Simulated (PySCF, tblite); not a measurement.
# C7H11PSe: geometry, infrared bands and NMR shifts

What infrared bands and NMR shifts should C7H11PSe (`C#C[P@@](=[Se])(CC)C1CC1`) show?

The runs use tblite 0.8.0 and PySCF 2.14.0, with density-fitted response routines of our own; the level of theory stands in each step. All values are computed, except where a source is named. Atoms count from 0, in the outputs and in this text.

## (1) The starting structure

20 atoms, charge 0, multiplicity 1; geometry from: force field or distance geometry start.

Bonds of the start (Å): C0–C1 1.20, C1–P2 1.77, P2–Se3 2.03, P2–C4 1.82, C4–C5 1.50, P2–C6 1.81, C6–C7 1.51, C7–C8 1.49, C8–C6 1.51, C0–H9 1.06, C4–H10 1.11, C4–H11 1.12, C5–H12 1.10, C5–H13 1.13, C5–H14 1.12, C6–H15 1.12, C7–H16 1.12, C7–H17 1.11, C8–H18 1.10, C8–H19 1.12.

## (2) Optimising the geometry with GFN2-xTB

The job: settings as JSON, then the geometry in Å.

```
{"job": {"kind": "relax", "xc": "GFN2-xTB", "basis": "xTB"}, "charge": 0, "multiplicity": 1}
C      0.109500     3.114800     1.116200
C      0.001900     2.108400     0.462700
P     -0.105200     0.602000    -0.452200
Se    -1.134100     0.940500    -2.174900
C      1.520300     0.099100    -1.098000
C      2.430200    -0.403500    -0.018500
C     -0.861000    -0.713400     0.537700
C     -1.748400    -1.688300    -0.193300
C     -2.362900    -0.629300     0.651200
H      0.172000     4.000100     1.702000
H      2.005800     0.991400    -1.535600
H      1.354000    -0.694700    -1.876100
H      3.350900    -0.859400    -0.419200
H      2.793900     0.444900     0.629400
H      1.854800    -1.135800     0.604500
H     -0.277300    -1.209900     1.348500
H     -1.682700    -1.566500    -1.301000
H     -1.851900    -2.714600     0.223000
H     -2.805600     0.233400     0.137700
H     -2.769300    -0.908400     1.652800
```

Started as:

```console
$ OMP_NUM_THREADS=1 python probes_run.py task.json out
```

This one command runs all jobs of the session in turn.

Standard output:

```text
step      E/eV     max force
  0    -712.90828    2.063
  1    -713.13184    1.268
  2    -713.27832    1.590
  3    -713.30776    3.586
  4    -713.40207    0.622
  5    -713.45201    0.838
  6    -713.48172    0.577
  7    -713.49960    0.448
  8    -713.51857    0.336
  9    -713.53418    0.419
 10    -713.54623    0.280
 11    -713.55359    0.175
 12    -713.55820    0.191
 13    -713.56217    0.181
 14    -713.56635    0.204
 15    -713.57025    0.160
 16    -713.57347    0.156
 17    -713.57637    0.137
 18    -713.57936    0.153
 19    -713.58207    0.147
 20    -713.58392    0.093
 21    -713.58518    0.089
 22    -713.58655    0.107
 23    -713.58823    0.148
 24    -713.58989    0.121
 25    -713.59124    0.087
 26    -713.59240    0.073
 27    -713.59367    0.109
 28    -713.59508    0.122
 29    -713.59634    0.077
 30    -713.59743    0.079
 31    -713.59863    0.088
 32    -713.60002    0.114
 33    -713.60133    0.095
 34    -713.60245    0.083
 35    -713.60363    0.082
 36    -713.60515    0.123
 37    -713.60682    0.136
 38    -713.60803    0.081
 39    -713.60873    0.062
 40    -713.60937    0.059
 41    -713.61013    0.086
 42    -713.61082    0.075
 43    -713.61127    0.041
 44    -713.61157    0.042
 45    -713.61187    0.048
 46    -713.61221    0.058
 47    -713.61248    0.052
 48    -713.61265    0.033
 49    -713.61278    0.026
 50    -713.61296    0.040
 51    -713.61312    0.035
 52    -713.61330    0.028
 53    -713.61344    0.026
 54    -713.61358    0.029
 55    -713.61374    0.034
 56    -713.61388    0.022
 57    -713.61399    0.021
 58    -713.61406    0.023
 59    -713.61416    0.031
 60    -713.61430    0.037
 61    -713.61450    0.035
 62    -713.61473    0.039
 63    -713.61496    0.031
 64    -713.61520    0.034
 65    -713.61542    0.039
 66    -713.61561    0.030
 67    -713.61573    0.026
 68    -713.61582    0.022
 69    -713.61591    0.023
 70    -713.61601    0.028
 71    -713.61610    0.021
 72    -713.61617    0.018
 73    -713.61623    0.015
 74    -713.61627    0.016
 75    -713.61631    0.016
 76    -713.61634    0.015
 77    -713.61639    0.016
 78    -713.61645    0.019
 79    -713.61649    0.014
 80    -713.61652    0.013
 81    -713.61654    0.012
 82    -713.61657    0.011
 83    -713.61660    0.015
 84    -713.61663    0.017
 85    -713.61667    0.018
 86    -713.61672    0.019
 87    -713.61679    0.027
 88    -713.61688    0.033
 89    -713.61698    0.028
 90    -713.61705    0.018
 91    -713.61710    0.023
 92    -713.61719    0.030
 93    -713.61734    0.041
 94    -713.61759    0.054
 95    -713.61787    0.047
 96    -713.61809    0.041
 97    -713.61822    0.033
 98    -713.61832    0.027
 99    -713.61846    0.030
100    -713.61860    0.036
101    -713.61870    0.033
102    -713.61876    0.021
103    -713.61880    0.017
104    -713.61885    0.016
105    -713.61887    0.011
106    -713.61888    0.028
107    -713.61889    0.007
```

Relaxation path: (not every step is listed)

```tsv
step	energy from step 0 (eV)	largest force (eV/Å)
0	0.0000	2.0629
1	-0.2236	1.2678
2	-0.3700	1.5904
3	-0.3995	3.5856
4	-0.4938	0.6219
5	-0.5437	0.8382
6	-0.5734	0.5769
7	-0.5913	0.4476
8	-0.6103	0.3360
17	-0.6681	0.1366
26	-0.6841	0.0730
35	-0.6953	0.0822
44	-0.7033	0.0422
53	-0.7052	0.0257
62	-0.7065	0.0390
71	-0.7078	0.0212
80	-0.7082	0.0128
89	-0.7087	0.0278
98	-0.7100	0.0269
102	-0.7105	0.0209
103	-0.7105	0.0166
104	-0.7106	0.0158
105	-0.7106	0.0108
106	-0.7106	0.0282
107	-0.7106	0.0075
```

Distances of close pairs at the start and the end, largest changes first:

```tsv
bond	before (Å)	after (Å)	change (Å)
P2–Se3	2.035	2.089	+0.054
C5–H13	1.128	1.089	-0.039
C8–H19	1.116	1.080	-0.037
C7–H16	1.116	1.082	-0.034
C5–H14	1.120	1.088	-0.033
C7–H17	1.112	1.080	-0.033
C6–H15	1.116	1.083	-0.032
C4–H11	1.124	1.095	-0.029
```

The next job starts from the end point, and lists it.

## (3) Infrared spectrum with GFN2-xTB

The job: settings as JSON, then the geometry in Å.

```
{"job": {"kind": "ir", "xc": "GFN2-xTB", "basis": "xTB"}, "charge": 0, "multiplicity": 1}
C      0.370867     2.998396     1.152185
C      0.201224     1.987511     0.522353
P     -0.196553     0.672964    -0.587994
Se    -1.389774     1.261097    -2.198804
C      1.456420     0.037438    -1.096905
C      2.367753    -0.337581     0.061700
C     -0.912245    -0.593867     0.510173
C     -1.626506    -1.727169    -0.169917
C     -2.407862    -0.698004     0.569501
H      0.552603     3.849576     1.742736
H      1.901365     0.830907    -1.706532
H      1.269924    -0.817257    -1.755211
H      3.355569    -0.598836    -0.312757
H      2.471075     0.498802     0.751216
H      1.974410    -1.192175     0.607728
H     -0.345237    -0.789833     1.412400
H     -1.678676    -1.701968    -1.250590
H     -1.529241    -2.719246     0.244950
H     -2.982222     0.008082    -0.015001
H     -2.858043    -0.958158     1.515733
```

Standard output:

```text
mode    cm-1     km/mol
  1      33.5      0.02
  2      61.5      0.34
  3      84.8      0.77
  4      93.7      1.21
  5     123.4      1.06
  6     129.4      1.16
  7     152.4      0.32
  8     210.3      0.87
  9     258.2      0.46
 10     281.9      3.05
 11     301.8      7.99
 12     318.9      8.88
 13     359.6      9.66
 14     464.3     19.46
 15     645.5      1.19
 16     664.2     20.95
 17     667.9     44.57
 18     680.7    149.57
 19     721.5     81.57
 20     749.0     76.28
 21     804.1     10.91
 22     830.1     12.33
 23     959.4      0.32
 24     977.8     25.36
 25     984.1      9.93
 26    1003.3      2.58
 27    1011.7     43.90
 28    1062.6      0.54
 29    1070.5     23.09
 30    1072.3      0.95
 31    1083.2      0.20
 32    1147.5      0.09
 33    1196.4      7.90
 34    1206.4      1.37
 35    1250.4      5.06
 36    1320.9     11.20
 37    1405.7      3.97
 38    1422.9      3.45
 39    1427.7      2.12
 40    1472.3      3.76
 41    1492.5      5.04
 42    1496.8      3.68
 43    2186.7     14.92
 44    2930.2      9.61
 45    2941.4     11.59
 46    3020.6     16.98
 47    3024.3     19.09
 48    3029.5     23.26
 49    3038.1     18.91
 50    3061.1      7.81
 51    3066.1      6.62
 52    3087.1     15.66
 53    3099.9     43.88
 54    3362.4      9.18
```

Which atoms move in the most intense modes:

```tsv
cm⁻¹	km/mol	atoms
668	44.6	H9 34 %, P2 23 %, C0 17 %
681	149.6	P2 30 %, H9 28 %, C6 12 %
722	81.6	P2 43 %, C4 25 %
749	76.3	H10 21 %, H11 20 %, P2 17 %, C4 14 %
978	25.4	H11 24 %, H10 12 %, H13 10 %, C6 10 %
1012	43.9	H15 18 %, H12 12 %, C6 10 %
3030	23.3	H12 63 %, H14 15 %, H13 11 %
3100	43.9	H19 48 %, H17 31 %
```

## (4) Chemical shifts: PBE0/pcSseg-1

Same as in step 3 but for these lines:

```diff
@@ -1,2 +1,2 @@
-{"job": {"kind": "ir", "xc": "GFN2-xTB", "basis": "xTB"}, "charge": 0, "multiplicity": 1}
+{"job": {"kind": "nmr", "xc": "PBE0", "basis": "pcSseg-1"}, "charge": 0, "multiplicity": 1}
 C      0.370867     2.998396     1.152185
```

Level: GIAO PBE0/pcSseg-1 NMR shielding, non-relativistic, gas phase.

Standard output:

```text
coarse grid: 77200 points
cycle   1  E = -3015.0759308805  dE =  3.304e-01  |g| = 7.893e-01  |ddm| = 4.359e+00
cycle   2  E = -3015.0681436955  dE =  7.787e-03  |g| = 5.990e-01  |ddm| = 1.566e+00
cycle   3  E = -3015.1390645932  dE = -7.092e-02  |g| = 2.427e-01  |ddm| = 1.133e+00
cycle   4  E = -3015.1524354979  dE = -1.337e-02  |g| = 9.319e-02  |ddm| = 4.304e-01
cycle   5  E = -3015.1542483756  dE = -1.813e-03  |g| = 3.633e-02  |ddm| = 1.094e-01
cycle   6  E = -3015.1545469832  dE = -2.986e-04  |g| = 7.375e-03  |ddm| = 2.791e-02
cycle   7  E = -3015.1545617246  dE = -1.474e-05  |g| = 1.684e-03  |ddm| = 1.343e-02
cycle   8  E = -3015.1545625837  dE = -8.592e-07  |g| = 3.764e-04  |ddm| = 3.206e-03
final grid: 162552 points
cycle   9  E = -3015.1545428661  dE = -1.346e-07  |g| = 4.383e-04  |ddm| = 3.943e-03
cycle  10  E = -3015.1545428351  dE =  3.098e-08  |g| = 5.554e-04  |ddm| = 1.251e-03
cycle  11  E = -3015.1545429158  dE = -8.073e-08  |g| = 1.267e-04  |ddm| = 6.708e-04
cycle  12  E = -3015.1545429195  dE = -3.725e-09  |g| = 3.361e-05  |ddm| = 1.288e-04
cycle  13  E = -3015.1545429198  dE = -2.874e-10  |g| = 5.487e-06  |ddm| = 4.120e-05
converged SCF energy = -3015.1545429198

GIAO shielding tensors (ppm)
atom      isotropic    diamagn.    paramagn.     s11        s22        s33       span
  0 C       83.555     260.497    -176.942     12.143     20.330    218.192    206.048
  1 C      101.924     269.952    -168.028     -2.822      8.714    299.881    302.703
  2 P      281.132     962.107    -680.974    194.806    229.136    419.455    224.650
  3 Se    2192.980    2999.311    -806.331   1973.174   2232.317   2373.450    400.277
  4 C      147.447     252.987    -105.541    127.903    137.916    176.521     48.618
  5 C      176.113     247.955     -71.842    168.467    172.331    187.543     19.076
  6 C      176.226     252.318     -76.092    138.992    168.814    220.874     81.882
  7 C      185.265     252.157     -66.892    159.016    182.890    213.889     54.872
  8 C      182.512     253.339     -70.827    153.247    181.901    212.388     59.141
  9 H       28.985      34.162      -5.176     24.176     24.344     38.436     14.260
 10 H       29.461      30.110      -0.649     24.141     30.013     34.227     10.086
 11 H       29.726      31.415      -1.689     25.879     29.790     33.509      7.631
 12 H       30.327      27.600       2.727     25.024     26.954     39.002     13.978
 13 H       30.155      30.249      -0.095     24.981     30.265     35.218     10.237
 14 H       30.518      31.145      -0.627     25.003     30.770     35.781     10.778
 15 H       30.491      32.704      -2.213     22.881     28.865     39.726     16.845
 16 H       30.800      30.745       0.054     23.328     31.328     37.742     14.414
 17 H       31.191      30.113       1.078     25.253     25.591     42.727     17.474
 18 H       30.250      30.531      -0.281     22.140     30.886     37.725     15.585
 19 H       30.923      29.894       1.029     24.675     25.727     42.367     17.692
```

Run time: 2.7 min. Hardware: 1 thread of Intel Xeon at 2.50GHz, shared host; peak memory 1 GiB.

The references, computed at this level on geometries of the same kind, shield at (ppm): 1H TMS 31.72, 13C TMS 186.9, 31P H3PO4 318.4, 77Se Me2Se 1758. Their shielding less the atom's gives the shift. The references are single molecules in the gas phase. Atoms listed in one row are averaged.

```tsv
atoms	environment	σ (ppm)	δ (ppm)
C0	terminal alkyne carbon	83.6	103.4
C1	alkyne carbon	101.9	85.0
C4	sp3 CH2 bonded to P	147.4	39.5
C5	methyl carbon	176.1	10.8
C6	three-membered-ring carbon	176.2	10.7
C8	three-membered-ring carbon	182.5	4.4
C7	three-membered-ring carbon	185.3	1.7
H9	hydrogen on a terminal alkyne carbon	28.99	2.73
H10	hydrogen on an sp3 CH2 bonded to P	29.46	2.26
H11	hydrogen on an sp3 CH2 bonded to P	29.73	1.99
H18	hydrogen on a three-membered-ring carbon	30.25	1.47
H12, H13, H14	hydrogen on a methyl carbon	30.33	1.38
H15	hydrogen on a three-membered-ring carbon	30.49	1.23
H16	hydrogen on a three-membered-ring carbon	30.80	0.92
H19	hydrogen on a three-membered-ring carbon	30.92	0.79
H17	hydrogen on a three-membered-ring carbon	31.19	0.53
P2	phosphorus bonded to 3 C, Se	281.1	37.2
Se3	selenium bonded to P	2193	-435
```

Charges from the same density, by scheme (e):

```tsv
atoms	Mulliken	IAO	Hirshfeld	ESP fit
C0	-0.33	-0.16	-0.06	-0.46
C1	0.04	-0.31	-0.10	0.33
P2	0.58	1.05	0.35	-0.54
Se3	-0.39	-0.55	-0.28	-0.17
C4	-0.37	-0.46	-0.10	-0.08
C5	-0.28	-0.42	-0.12	-0.09
C6	-0.44	-0.37	-0.09	0.21
C7	-0.18	-0.29	-0.09	-0.10
C8	-0.15	-0.27	-0.08	-0.45
```

Mayer bond orders: C0–C1 2.58, C1–P2 0.81, P2–Se3 1.60, P2–C4 0.96, C4–C5 1.02, P2–C6 0.90, C6–C7 0.93, C7–C8 0.98, C8–C6 0.94.

Ring of atoms C6, C7, C8: NICS(0) -45.9, NICS(1) -10.1, NICS(1)zz -27.1 ppm.

In rings of three or four atoms NICS is ruled by the nearby σ bonds, so it says little on aromaticity.

## (5) Summary of results

```
                                 quantity                                                     value
strongest single infrared mode (GFN2-xTB)                                      681 cm⁻¹, 150 km/mol
             zero-point energy (GFN2-xTB)                                             98.0 kcal/mol
   13C shifts against TMS (PBE0/pcSseg-1)               103.4, 85.0, 39.5, 10.8, 10.7, 4.4, 1.7 ppm
    1H shifts against TMS (PBE0/pcSseg-1)  2.73, 2.26, 1.99, 1.47, 1.38, 1.23, 0.92, 0.79, 0.53 ppm
 31P shifts against H3PO4 (PBE0/pcSseg-1)                                                  37.2 ppm
77Se shifts against Me2Se (PBE0/pcSseg-1)                                                  -435 ppm
```

What this shows: The optimisation took 107 steps and gained 0.711 eV; among the bonded pairs, P2–Se3 changed most, from 2.035 to 2.089 Å. No mode is imaginary among the 54: a minimum at this level. The strongest single mode, at 681 cm⁻¹, is spread over many atoms; the largest shares are those of P2, H9. Unscaled tight-binding wavenumbers are off by several per cent, some by more. Its intensities can rank the bands wrongly. At PBE0/pcSseg-1: The widest tensor belongs to Se3: span 400 ppm, with a paramagnetic part of -806 ppm. Spin-orbit coupling is left out, which matters for shieldings and couplings at and beside the heavy atoms.
